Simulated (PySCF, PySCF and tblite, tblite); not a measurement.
# 4-(aminomethyl)pyridine (C6H8N2): a scan of pyramidal angle, part 2 of 3

PySCF and tblite. Atoms count from 0. Earlier steps stand in the parts before.

### Step 10. Shieldings, coordinate held at 35.6: BP86/pcSseg-1

What the job is given:

```
{"job": {"kind": "nmr", "xc": "BP86", "basis": "pcSseg-1", "every": 1, "grid": 0, "pop": false}, "charge": 0, "multiplicity": 1}
N     -2.272544    -0.184278     0.775923
C     -1.594333     0.278523    -0.430574
C     -0.113675     0.069404    -0.265446
C      0.461327    -1.179200    -0.470509
C      1.825294    -1.324803    -0.276368
N      2.618477    -0.336434     0.101573
C      2.071259     0.848339     0.307473
C      0.719173     1.104928     0.140973
H     -1.942327     0.338798     1.580776
H     -3.272314    -0.032921     0.697042
H     -1.963366    -0.326324    -1.264303
H     -1.788172     1.340344    -0.660601
H     -0.146789    -2.016898    -0.773632
H      2.312510    -2.278939    -0.431863
H      2.752343     1.629422     0.620747
H      0.323688     2.094604     0.319797
```

Log:

```text
final grid: 13600 points
cycle   1  E = -342.7652841829  dE =  1.074e+00  |g| = 5.643e-01  |ddm| = 3.872e+00
cycle   2  E = -342.6685003515  dE =  9.678e-02  |g| = 8.653e-01  |ddm| = 1.684e+00
cycle   3  E = -342.8437688671  dE = -1.753e-01  |g| = 1.324e-01  |ddm| = 1.065e+00
cycle   4  E = -342.8470078129  dE = -3.239e-03  |g| = 5.488e-02  |ddm| = 1.475e-01
cycle   5  E = -342.8476104105  dE = -6.026e-04  |g| = 2.133e-02  |ddm| = 7.682e-02
cycle   6  E = -342.8477178898  dE = -1.075e-04  |g| = 7.574e-03  |ddm| = 2.882e-02
cycle   7  E = -342.8477314453  dE = -1.356e-05  |g| = 2.609e-03  |ddm| = 8.170e-03
cycle   8  E = -342.8477332194  dE = -1.774e-06  |g| = 5.346e-04  |ddm| = 3.068e-03
cycle   9  E = -342.8477332706  dE = -5.125e-08  |g| = 3.402e-04  |ddm| = 8.105e-04
cycle  10  E = -342.8477332996  dE = -2.896e-08  |g| = 4.641e-05  |ddm| = 3.511e-04
cycle  11  E = -342.8477333000  dE = -3.740e-10  |g| = 2.637e-05  |ddm| = 8.295e-05
converged SCF energy = -342.8477333000

GIAO shielding tensors (ppm)
atom      isotropic    diamagn.    paramagn.     s11        s22        s33       span
  0 N      214.082     313.186     -99.104    175.865    204.906    261.475     85.610
  1 C      126.929     245.070    -118.141    116.984    126.031    137.772     20.788
  2 C       29.365     259.588    -230.223    -67.636    -18.105    173.834    241.470
  3 C       53.517     253.662    -200.145    -52.143     50.813    161.881    214.024
  4 C       29.267     251.654    -222.388    -74.917     25.235    137.482    212.399
  5 N      -86.432     332.806    -419.238   -398.832   -165.318    304.854    703.686
  6 C       29.645     251.438    -221.794    -73.926     25.652    137.209    211.134
  7 C       57.057     254.978    -197.921    -47.997     61.001    158.167    206.163
  8 H       31.496      31.938      -0.442     24.794     31.442     38.252     13.459
  9 H       30.573      28.945       1.628     23.969     26.298     41.451     17.482
 10 H       27.730      30.013      -2.283     24.787     26.553     31.849      7.062
 11 H       27.281      30.712      -3.432     23.212     26.331     32.299      9.087
 12 H       24.223      33.055      -8.832     21.382     22.187     29.099      7.718
 13 H       22.723      29.071      -6.348     18.818     22.358     26.992      8.174
 14 H       22.811      29.166      -6.356     18.860     22.482     27.090      8.230
 15 H       24.624      33.844      -9.220     22.120     22.703     29.047      6.927
```

Wall time 17 s (1 thread of Intel Xeon Platinum 8488C, shared host); peak memory 0.63 GiB.

In short: HOMO -5.64 eV, LUMO -1.72 eV; dipole 3.26 D.

The input is unsound on purpose (integration grid far too coarse), so these values are not to be used.

### Step 11. Shieldings, coordinate held at 13: BP86/pcSseg-1

What the job is given:

```
{"job": {"kind": "nmr", "xc": "BP86", "basis": "pcSseg-1", "every": 1, "grid": 0, "pop": false}, "charge": 0, "multiplicity": 1}
N     -2.257281     0.070108     0.812084
C     -1.589008     0.351228    -0.431942
C     -0.103516     0.099676    -0.284943
C      0.439245    -1.158800    -0.515665
C      1.794529    -1.352044    -0.303528
N      2.610481    -0.398828     0.112727
C      2.096078     0.798640     0.334129
C      0.756118     1.100101     0.152778
H     -2.507287     0.825372     1.415650
H     -2.761970    -0.785019     0.916857
H     -1.986493    -0.289052    -1.226999
H     -1.751349     1.395068    -0.724095
H     -0.185111    -1.970881    -0.857235
H      2.254632    -2.316796    -0.475687
H      2.797436     1.551110     0.671578
H      0.385733     2.095858     0.345837
```

Log:

```text
final grid: 13600 points
cycle   1  E = -342.7525155962  dE =  1.103e+00  |g| = 5.828e-01  |ddm| = 3.872e+00
cycle   2  E = -342.6499595770  dE =  1.026e-01  |g| = 8.955e-01  |ddm| = 1.801e+00
cycle   3  E = -342.8359928490  dE = -1.860e-01  |g| = 1.222e-01  |ddm| = 1.144e+00
cycle   4  E = -342.8389612343  dE = -2.968e-03  |g| = 4.495e-02  |ddm| = 1.433e-01
cycle   5  E = -342.8393520390  dE = -3.908e-04  |g| = 1.643e-02  |ddm| = 6.126e-02
cycle   6  E = -342.8393979074  dE = -4.587e-05  |g| = 8.775e-03  |ddm| = 2.578e-02
cycle   7  E = -342.8394168573  dE = -1.895e-05  |g| = 2.229e-03  |ddm| = 9.610e-03
cycle   8  E = -342.8394181524  dE = -1.295e-06  |g| = 3.572e-04  |ddm| = 2.501e-03
cycle   9  E = -342.8394181794  dE = -2.707e-08  |g| = 9.301e-05  |ddm| = 3.436e-04
cycle  10  E = -342.8394181810  dE = -1.515e-09  |g| = 4.851e-05  |ddm| = 1.281e-04
cycle  11  E = -342.8394181813  dE = -3.400e-10  |g| = 3.323e-05  |ddm| = 7.583e-05
cycle  12  E = -342.8394181816  dE = -2.881e-10  |g| = 7.236e-06  |ddm| = 4.059e-05
converged SCF energy = -342.8394181816

GIAO shielding tensors (ppm)
atom      isotropic    diamagn.    paramagn.     s11        s22        s33       span
  0 N      237.570     316.263     -78.693    187.481    248.184    277.044     89.564
  1 C      129.258     243.080    -113.822    110.362    127.099    150.312     39.951
  2 C       25.813     260.600    -234.787    -68.626    -27.918    173.983    242.609
  3 C       57.700     254.855    -197.155    -43.966     57.676    159.389    203.355
  4 C       29.274     251.457    -222.182    -74.808     26.008    136.624    211.432
  5 N      -82.457     332.910    -415.367   -389.315   -161.877    303.819    693.134
  6 C       29.320     251.500    -222.180    -74.621     25.856    136.725    211.346
  7 C       58.042     254.894    -196.852    -43.727     58.353    159.499    203.226
  8 H       30.827      31.129      -0.302     23.018     28.259     41.204     18.187
  9 H       30.759      31.080      -0.321     23.014     28.067     41.198     18.184
 10 H       27.677      29.814      -2.137     23.198     28.038     31.797      8.599
 11 H       27.646      29.787      -2.141     23.113     28.000     31.825      8.712
 12 H       24.703      33.870      -9.167     22.070     22.674     29.365      7.295
 13 H       22.820      29.278      -6.457     18.947     22.407     27.107      8.159
 14 H       22.823      29.250      -6.427     18.942     22.424     27.103      8.161
 15 H       24.711      33.870      -9.158     22.093     22.695     29.346      7.253
```

It took 17 s on 1 thread of Intel Xeon Platinum 8488C, shared host; peak memory 0.63 GiB.

Key values: HOMO -5.14 eV, LUMO -1.51 eV; dipole 3.47 D.

The input is unsound on purpose (integration grid far too coarse), so these values are not to be used.

### Step 12. Shieldings, coordinate held at -13.7: BP86/pcSseg-1

What the job is given:

```
{"job": {"kind": "nmr", "xc": "BP86", "basis": "pcSseg-1", "every": 1, "grid": 0, "pop": false}, "charge": 0, "multiplicity": 1}
N     -2.336965     0.107449     0.734547
C     -1.607363     0.368271    -0.474990
C     -0.123193     0.112577    -0.312478
C      0.416422    -1.151400    -0.525216
C      1.764451    -1.354178    -0.278117
N      2.576769    -0.405668     0.156256
C      2.066336     0.796714     0.361077
C      0.733261     1.107403     0.146679
H     -2.316516     0.783410     1.471435
H     -2.543861    -0.838790     0.983741
H     -2.006019    -0.275871    -1.264389
H     -1.771454     1.411803    -0.759951
H     -0.205422    -1.959603    -0.881952
H      2.221551    -2.323244    -0.434195
H      2.765280     1.544635     0.713946
H      0.364978     2.106838     0.327325
```

Log:

```text
final grid: 13600 points
cycle   1  E = -342.7569753272  dE =  1.098e+00  |g| = 5.774e-01  |ddm| = 3.866e+00
cycle   2  E = -342.6605609959  dE =  9.641e-02  |g| = 8.784e-01  |ddm| = 1.697e+00
cycle   3  E = -342.8384900862  dE = -1.779e-01  |g| = 1.305e-01  |ddm| = 1.064e+00
cycle   4  E = -342.8418035452  dE = -3.313e-03  |g| = 4.922e-02  |ddm| = 1.582e-01
cycle   5  E = -342.8422393495  dE = -4.358e-04  |g| = 2.205e-02  |ddm| = 7.447e-02
cycle   6  E = -342.8423530574  dE = -1.137e-04  |g| = 7.720e-03  |ddm| = 3.043e-02
cycle   7  E = -342.8423681696  dE = -1.511e-05  |g| = 1.747e-03  |ddm| = 7.950e-03
cycle   8  E = -342.8423689071  dE = -7.375e-07  |g| = 4.421e-04  |ddm| = 2.084e-03
cycle   9  E = -342.8423689478  dE = -4.076e-08  |g| = 9.652e-05  |ddm| = 4.224e-04
cycle  10  E = -342.8423689497  dE = -1.893e-09  |g| = 3.969e-05  |ddm| = 1.294e-04
cycle  11  E = -342.8423689499  dE = -1.905e-10  |g| = 2.848e-05  |ddm| = 5.930e-05
converged SCF energy = -342.8423689499

GIAO shielding tensors (ppm)
atom      isotropic    diamagn.    paramagn.     s11        s22        s33       span
  0 N      226.211     317.226     -91.015    185.539    238.714    254.381     68.842
  1 C      127.601     242.628    -115.028    109.162    125.312    148.328     39.166
  2 C       25.224     261.022    -235.798    -67.307    -31.120    174.100    241.406
  3 C       58.147     255.416    -197.269    -43.827     58.292    159.977    203.804
  4 C       29.019     251.567    -222.548    -75.099     25.460    136.696    211.795
  5 N      -82.964     332.947    -415.911   -390.752   -161.861    303.721    694.473
  6 C       29.055     251.645    -222.590    -74.947     25.311    136.801    211.747
  7 C       58.323     255.379    -197.056    -43.658     58.511    160.116    203.774
  8 H       30.903      32.239      -1.336     23.658     28.772     40.278     16.620
  9 H       30.887      32.221      -1.334     23.650     28.752     40.259     16.609
 10 H       27.665      29.554      -1.890     23.309     27.810     31.874      8.565
 11 H       27.664      29.547      -1.883     23.295     27.815     31.882      8.587
 12 H       24.695      34.044      -9.349     22.152     22.677     29.255      7.103
 13 H       22.823      29.417      -6.595     18.995     22.389     27.084      8.090
 14 H       22.821      29.382      -6.561     18.988     22.399     27.077      8.089
 15 H       24.695      34.020      -9.325     22.155     22.685     29.244      7.089
```

It took 17 s on 1 thread of Intel Xeon Platinum 8488C, shared host; peak memory 0.63 GiB.

In short: HOMO -5.17 eV, LUMO -1.60 eV; dipole 2.47 D.

The input is unsound on purpose (integration grid far too coarse), so these values are not to be used.

### Step 13. Shieldings, coordinate held at -35.7: BP86/pcSseg-1

What the job is given:

```
{"job": {"kind": "nmr", "xc": "BP86", "basis": "pcSseg-1", "every": 1, "grid": 0, "pop": false}, "charge": 0, "multiplicity": 1}
N     -2.400119     0.132713     0.703701
C     -1.626978     0.381630    -0.507421
C     -0.154056     0.117490    -0.318473
C      0.382283    -1.149781    -0.521355
C      1.725963    -1.357357    -0.255565
N      2.536305    -0.411490     0.187483
C      2.028571     0.793177     0.384529
C      0.699969     1.109109     0.152689
H     -2.062486     0.720789     1.459361
H     -2.293463    -0.833975     0.994995
H     -2.027930    -0.262284    -1.294858
H     -1.790022     1.424487    -0.792892
H     -0.237310    -1.957133    -0.883691
H      2.179284    -2.329058    -0.403769
H      2.723965     1.540063     0.744980
H      0.334294     2.109950     0.329037
```

Log:

```text
final grid: 13600 points
cycle   1  E = -342.7675529527  dE =  1.070e+00  |g| = 5.592e-01  |ddm| = 3.847e+00
cycle   2  E = -342.6820951110  dE =  8.546e-02  |g| = 8.375e-01  |ddm| = 1.640e+00
cycle   3  E = -342.8442949902  dE = -1.622e-01  |g| = 1.432e-01  |ddm| = 1.003e+00
cycle   4  E = -342.8480098670  dE = -3.715e-03  |g| = 5.892e-02  |ddm| = 1.652e-01
cycle   5  E = -342.8486868128  dE = -6.769e-04  |g| = 2.482e-02  |ddm| = 8.938e-02
cycle   6  E = -342.8488467155  dE = -1.599e-04  |g| = 6.646e-03  |ddm| = 3.171e-02
cycle   7  E = -342.8488578324  dE = -1.112e-05  |g| = 1.230e-03  |ddm| = 6.314e-03
cycle   8  E = -342.8488581995  dE = -3.671e-07  |g| = 4.596e-04  |ddm| = 1.632e-03
cycle   9  E = -342.8488582445  dE = -4.501e-08  |g| = 8.825e-05  |ddm| = 4.130e-04
cycle  10  E = -342.8488582461  dE = -1.649e-09  |g| = 3.274e-05  |ddm| = 1.164e-04
cycle  11  E = -342.8488582463  dE = -1.187e-10  |g| = 2.424e-05  |ddm| = 4.723e-05
converged SCF energy = -342.8488582463

GIAO shielding tensors (ppm)
atom      isotropic    diamagn.    paramagn.     s11        s22        s33       span
  0 N      197.973     317.705    -119.732    174.036    200.543    219.340     45.304
  1 C      126.105     243.656    -117.551    110.081    122.558    145.677     35.596
  2 C       25.390     261.982    -236.592    -65.633    -32.163    173.965    239.598
  3 C       58.424     255.869    -197.445    -43.710     58.608    160.375    204.085
  4 C       28.663     251.650    -222.987    -75.585     24.446    137.128    212.712
  5 N      -84.126     332.905    -417.031   -394.606   -162.211    304.438    699.044
  6 C       28.701     251.742    -223.041    -75.535     24.363    137.275    212.810
  7 C       58.569     255.841    -197.273    -43.623     58.817    160.513    204.137
  8 H       30.962      32.825      -1.863     24.854     30.036     37.997     13.143
  9 H       30.938      32.818      -1.880     24.863     29.953     37.996     13.133
 10 H       27.840      29.852      -2.013     24.014     27.516     31.989      7.975
 11 H       27.827      29.845      -2.019     23.982     27.504     31.994      8.012
 12 H       24.663      34.125      -9.462     22.109     22.667     29.214      7.105
 13 H       22.807      29.482      -6.675     18.998     22.340     27.083      8.085
 14 H       22.806      29.455      -6.649     19.000     22.336     27.082      8.082
 15 H       24.666      34.115      -9.449     22.122     22.658     29.217      7.095
```

Run time: 17 s. Hardware: 1 thread of Intel Xeon Platinum 8488C, shared host; peak memory 0.63 GiB.

This run: HOMO -5.62 eV, LUMO -1.76 eV; dipole 1.35 D.

The input is unsound on purpose (integration grid far too coarse), so these values are not to be used.

### Step 14. Couplings, coordinate held at 43.4: B3LYP/pcJ-1+6-31G*

What the job is given:

```
{"job": {"kind": "j", "xc": "B3LYP", "basis": {"default": "6-31G*", "H": "pcJ-1", "N": "pcJ-1"}, "nuclei": ["H", "N"], "every": 2, "pop": false}, "charge": 0, "multiplicity": 1}
N     -2.279134    -0.261313     0.786829
C     -1.595647     0.263198    -0.413412
C     -0.112771     0.063977    -0.262386
C      0.464609    -1.183078    -0.469792
C      1.828244    -1.326023    -0.274246
N      2.619329    -0.336246     0.104237
C      2.071307     0.848817     0.304250
C      0.719076     1.102845     0.136767
H     -1.970370     0.355294     1.541251
H     -3.249534     0.034627     0.671042
H     -1.959353    -0.309817    -1.271930
H     -1.807131     1.328086    -0.591572
H     -0.143062    -2.020288    -0.774073
H      2.316942    -2.279251    -0.428309
H      2.751291     1.631623     0.614985
H      0.324230     2.093249     0.311098
```

Log:

```text
coarse grid: 13600 points
cycle   1  E = -342.9329078650  dE =  1.267e+00  |g| = 4.813e-01  |ddm| = 3.755e+00
cycle   2  E = -342.9109396936  dE =  2.197e-02  |g| = 6.009e-01  |ddm| = 1.108e+00
cycle   3  E = -342.9895385044  dE = -7.860e-02  |g| = 9.276e-02  |ddm| = 5.989e-01
cycle   4  E = -342.9908311571  dE = -1.293e-03  |g| = 4.793e-02  |ddm| = 1.042e-01
cycle   5  E = -342.9913349339  dE = -5.038e-04  |g| = 1.557e-02  |ddm| = 5.641e-02
cycle   6  E = -342.9913941134  dE = -5.918e-05  |g| = 4.594e-03  |ddm| = 1.867e-02
cycle   7  E = -342.9913990567  dE = -4.943e-06  |g| = 9.496e-04  |ddm| = 4.555e-03
final grid: 132208 points
cycle   8  E = -342.9549025391  dE = -5.097e-05  |g| = 6.425e-03  |ddm| = 2.741e-02
cycle   9  E = -342.9549003296  dE =  2.210e-06  |g| = 7.280e-03  |ddm| = 1.438e-02
cycle  10  E = -342.9549130030  dE = -1.267e-05  |g| = 1.114e-03  |ddm| = 7.491e-03
cycle  11  E = -342.9549132387  dE = -2.357e-07  |g| = 4.676e-04  |ddm| = 1.300e-03
cycle  12  E = -342.9549132877  dE = -4.904e-08  |g| = 1.517e-04  |ddm| = 5.308e-04
cycle  13  E = -342.9549132933  dE = -5.540e-09  |g| = 3.056e-05  |ddm| = 1.615e-04
cycle  14  E = -342.9549132935  dE = -1.958e-10  |g| = 1.119e-05  |ddm| = 3.319e-05
converged SCF energy = -342.9549132935

Indirect spin-spin couplings (Hz)
  i      j    bonds     total        FC       PSO       DSO        SD
  0 N    5 N    5      0.296     0.283    -0.005    -0.008     0.025
  0 N    8 H    1    -54.470   -51.210    -2.922    -0.237    -0.101
  0 N    9 H    1    -52.987   -49.666    -3.002    -0.216    -0.102
  0 N   10 H    2     -3.014    -2.914    -0.188     0.073     0.015
  0 N   11 H    2     -0.271    -0.338    -0.134     0.136     0.065
  0 N   12 H    4      0.387     0.366     0.065    -0.042    -0.002
  0 N   14 H    5     -0.175    -0.199    -0.069     0.088     0.005
  0 N   15 H    4      0.542     0.520    -0.034     0.034     0.022
  5 N   10 H    5     -0.188    -0.275    -0.048     0.110     0.025
  5 N   12 H    3     -1.213    -1.370    -0.080     0.221     0.015
  5 N   13 H    2    -12.108   -13.330     1.151     0.123    -0.052
  5 N   14 H    2    -12.025   -13.263     1.167     0.125    -0.053
  5 N   15 H    3     -1.144    -1.317    -0.065     0.221     0.017
  8 H    9 H    2    -15.247   -15.997     4.176    -3.426         -
  8 H   10 H    3     16.101    16.629     3.003    -3.531         -
  8 H   11 H    3      3.568     3.655     0.220    -0.307         -
  8 H   13 H    6     -0.287    -0.019     0.593    -0.861         -
  8 H   14 H    6     -0.204    -0.011     0.186    -0.379         -
  8 H   15 H    5      0.245     0.075    -0.851     1.021         -
  9 H   10 H    3      2.286     2.384     0.561    -0.659         -
  9 H   11 H    3      4.239     4.329     0.113    -0.204         -
  9 H   15 H    5     -0.207    -0.114     0.668    -0.761         -
 10 H   11 H    2     -9.769    -9.293     1.595    -2.071         -
 10 H   12 H    4     -0.203    -0.641    -1.033     1.472         -
 10 H   15 H    4     -0.882    -0.450     0.917    -1.348         -
 11 H   12 H    4     -0.559    -0.082     1.062    -1.538         -
 11 H   14 H    5     -0.221     0.035     0.523    -0.779         -
 11 H   15 H    4      0.152    -0.381    -1.261     1.795         -
 12 H   13 H    3      5.568     5.799     0.162    -0.393         -
 12 H   14 H    5      0.296     0.939     1.303    -1.947         -
 12 H   15 H    4      0.923     1.629     1.267    -1.973         -
 13 H   14 H    4     -1.204    -0.663     1.552    -2.093         -
 13 H   15 H    5      0.246     0.890     1.304    -1.948         -
 14 H   15 H    3      5.498     5.720     0.146    -0.368         -
```

Wall time 41 s (1 thread of Intel Xeon Platinum 8488C, shared host); peak memory 0.94 GiB.

This run: HOMO -6.81 eV, LUMO -0.65 eV; dipole 3.32 D.

[end of part 2 of 3]
